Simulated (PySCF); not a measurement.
**From one method to the next for Sr²⁺**

Starting from one script, swap the method and compare what comes out for Sr²⁺.

Program: PySCF 2.14.0. Level of theory: method and basis as typed in the scripts. These are calculated values, not measurements.

3 further runs of the same task are left out: 1 for a known fault of the program, 2 that didn't finish.

## 1. The atom

Sr²⁺: 1 atom, charge 2, spin multiplicity 1.

## 2. Base script

input.py

```python
from pyscf import gto, scf, mcscf

mol = gto.M(
    atom='Sr 0 0 0',
    basis='cc-pvtz-dk',
    charge=2,
    spin=0,
    verbose=4,
)
mf = scf.RHF(mol)
mf = mf.sfx2c1e()
mf.kernel()
mc = mcscf.CASCI(mf, 8, 6)
mc.kernel()
mc.analyze()
mf.dip_moment()
print('orbital energies (hartree):', mf.mo_energy[..., max(0, mol.nelec[1]-3):mol.nelec[0]+3].round(4))
```

Started as:

```
OMP_NUM_THREADS=1 python input.py
```

Its log is not repeated here.

In short: E(SCF) = -3176.719586 Eh, 6 cycles, E(CAS) − E(SCF) = -0.01474 Eh.

## 3. MP2


input.py, as its differences from that of step 2:

```diff
@@ -1,2 +1,2 @@
-from pyscf import gto, scf, mcscf
+from pyscf import gto, scf, mp
 
@@ -12,5 +12,3 @@
 mf.kernel()
-mc = mcscf.CASCI(mf, 8, 6)
-mc.kernel()
-mc.analyze()
+mp.MP2(mf, frozen=9).kernel()
 mf.dip_moment()
```

Started as:

```
OMP_NUM_THREADS=1 python input.py
```

Standard output (excerpt; [...] marks lines left out):

```text
[lines on the frontier levels of each cycle are left out]
PySCF version 2.14.0

[INPUT] verbose = 4
[INPUT] num. atoms = 1
[INPUT] num. electrons = 36
[INPUT] charge = 2
[INPUT] spin (= nelec alpha-beta = 2S) = 0
[INPUT] symmetry False subgroup None
[INPUT] Mole.unit = angstrom
[INPUT] Symbol           X                Y                Z      unit          X                Y                Z       unit  Magmom
[INPUT]  1 Sr     0.000000000000   0.000000000000   0.000000000000 AA    0.000000000000   0.000000000000   0.000000000000 Bohr   0.0

nuclear repulsion = 0
number of shells = 10
number of NR pGTOs = 188
number of NR cGTOs = 52
basis = cc-pvtz-dk
ecp = {}

******** <class 'pyscf.x2c.sfx2c1e.sfX2C1eRHF'> ********
method = sfX2C1eRHF
initial guess = minao
damping factor = 0
level_shift factor = 0
DIIS = <class 'pyscf.scf.diis.CDIIS'>
diis_start_cycle = 1
diis_space = 8
diis_damp = 0
SCF conv_tol = 1e-09
SCF conv_tol_grad = None
SCF max_cycles = 50
direct_scf = True
direct_scf_tol = 1e-13

******** <class 'pyscf.x2c.sfx2c1e.SpinFreeX2CHelper'> ********
approx = 1e
xuncontract = 1
Set gradient conv threshold to 3.16228e-05
Initial guess from minao.
init E= -3177.27588392369
cycle= 1 E= -3176.717382156  delta_E= 0.559  |g|= 0.0774  |ddm|= 2.49
cycle= 2 E= -3176.71955710389  delta_E= -0.00217  |g|= 0.0116  |ddm|= 0.169
cycle= 3 E= -3176.71958505748  delta_E= -2.8e-05  |g|= 0.00116  |ddm|= 0.0413
cycle= 4 E= -3176.71958555579  delta_E= -4.98e-07  |g|= 6.65e-05  |ddm|= 0.00496
cycle= 5 E= -3176.71958555694  delta_E= -1.15e-09  |g|= 3e-06  |ddm|= 0.000345
cycle= 6 E= -3176.71958555694  delta_E= -9.09e-13  |g|= 1.27e-07  |ddm|= 1.21e-05
Extra cycle  E= -3176.71958555694  delta_E= -2.73e-12  |g|= 1.81e-08  |ddm|= 4.32e-07
converged SCF energy = -3176.71958555694

******** <class 'pyscf.mp.mp2.RMP2'> ********
nocc = 9, nmo = 43
frozen orbitals 9
E(RMP2) = -3176.79538738412  E_corr = -0.0758018271722317
E(SCS-RMP2) = -3176.79057413571  E_corr = -0.0709885787667717
E_corr(same-spin) = -0.0230464775075843
E_corr(oppo-spin) = -0.0527553496646474
Dipole moment(X, Y, Z, Debye): -0.00000,  0.00000, -0.00000
orbital energies (hartree): [-1.5822 -1.5822 -1.5822 -0.3828 -0.3067 -0.3067]
```

Run time: 4 s. Hardware: 1 thread of Arm Neoverse V1, shared host.

Result: E(SCF) = -3176.719586 Eh (no change), 6 cycles, E(MP2) − E(SCF) = -0.07580 Eh.

(Continued in part 2 of 3.)
